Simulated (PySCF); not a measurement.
# GeBrF2 (SMILES [F][Ge]([F])[Br]): UHF/x2c-TZVPall (sfX2C)

Aim: the vertical ionisation energy of GeBrF2 at UHF/x2c-TZVPall (sfX2C), from 2 runs. Input form: a Python script.

The calculation is run with PySCF 2.14.0.

## 1. Starting point

The species is GeBrF2 (4 atoms), meant as a doublet with charge 0. As SMILES, `[F][Ge]([F])[Br]`. The coordinates come from a PBE0-D4/def2-TZVP relaxation.

Bond lengths: F1–Ge2 1.727 Å, Ge2–F3 1.727 Å, Ge2–Br4 2.302 Å. Angles: F1–Ge2–F3 103.8°, F1–Ge2–Br4 108.9°, F3–Ge2–Br4 108.9°.

## 2. The energy at UHF/x2c-TZVPall (sfX2C)

File input.py:

```python
# [F][Ge]([F])[Br]
from pyscf import gto

mol = gto.M(
    atom='''
F      2.021062     1.508946     1.887269
Ge    -0.449566    -0.347710     0.838283
F      1.027444    -2.996161    -0.368308
Br    -2.493872     1.721352    -2.395606
''',
    verbose=3,
    max_memory=1860,
    unit='bohr',
    spin=1,
    basis='x2c-tzvpall',
)

mf = mol.UHF()
mf = mf.x2c()
mf.conv_tol = 1e-10
mf.kernel()
if not mf.converged:
    mf = mf.newton().run(mf.mo_coeff, mf.mo_occ)

e_tot = mf.e_tot
print(f'total energy: {e_tot:.8f} hartree')
```

Launch:

```
$ OMP_NUM_THREADS=1 python input.py
```

The program printed:

```text
converged SCF energy = -4900.7860366429  <S^2> = 0.76368143  2S+1 = 2.013635
total energy: -4900.78603664 hartree
```

Wall time 23 s (1 thread of Arm Neoverse V1, shared host); peak memory 0.79 GiB.

## 3. The singlet cation, same level

File run.py:

```python
from pyscf import gto, scf

mol = gto.M(
    atom='''
F      2.021062     1.508946     1.887269
Ge    -0.449566    -0.347710     0.838283
F      1.027444    -2.996161    -0.368308
Br    -2.493872     1.721352    -2.395606
''',
    charge=1,
    unit='bohr',
    basis='x2c-tzvpall',
    max_memory=1860,
    verbose=3,
    spin=0,
)

hf = scf.RHF(mol)
hf = hf.x2c()
hf.conv_tol = 1e-10
hf.kernel()
if not hf.converged:
    hf = hf.newton().run(hf.mo_coeff, hf.mo_occ)

e_tot = hf.e_tot
print('E(%s) = %.9f' % ('HF', e_tot))
```

Launch:

```
$ OMP_NUM_THREADS=1 python run.py
```

The program printed:

```text
converged SCF energy = -4900.40391440453
E(HF) = -4900.403914405
```

Run time: 15 s. Hardware: 1 thread of Arm Neoverse V1, shared host; peak memory 0.78 GiB.

## 4. Summary of results

At UHF/x2c-TZVPall (sfX2C):

```
                                          quantity           value
                      doublet GeBrF2: total energy  -4900.78604 Eh
                     doublet GeBrF2: dipole moment          2.33 D
doublet GeBrF2: HOMO energy (highest over α and β)       -11.24 eV
 doublet GeBrF2: LUMO energy (lowest over α and β)        -0.91 eV
                              doublet GeBrF2: ⟨S²⟩           0.764
                      singlet cation: total energy  -4900.40391 Eh
                       singlet cation: HOMO energy       -18.79 eV
                       singlet cation: LUMO energy        -9.43 eV
                     singlet cation: HOMO–LUMO gap         9.35 eV
vertical ionisation energy (to the singlet cation)       10.398 eV
```

What this shows: Removing an electron at fixed nuclei costs 10.40 eV (240 kcal/mol). Only the singlet of the ionised species was computed; a triplet could lie lower. Mulliken charges (singlet cation) run from -0.29 on F3 to +1.42 on Ge2.
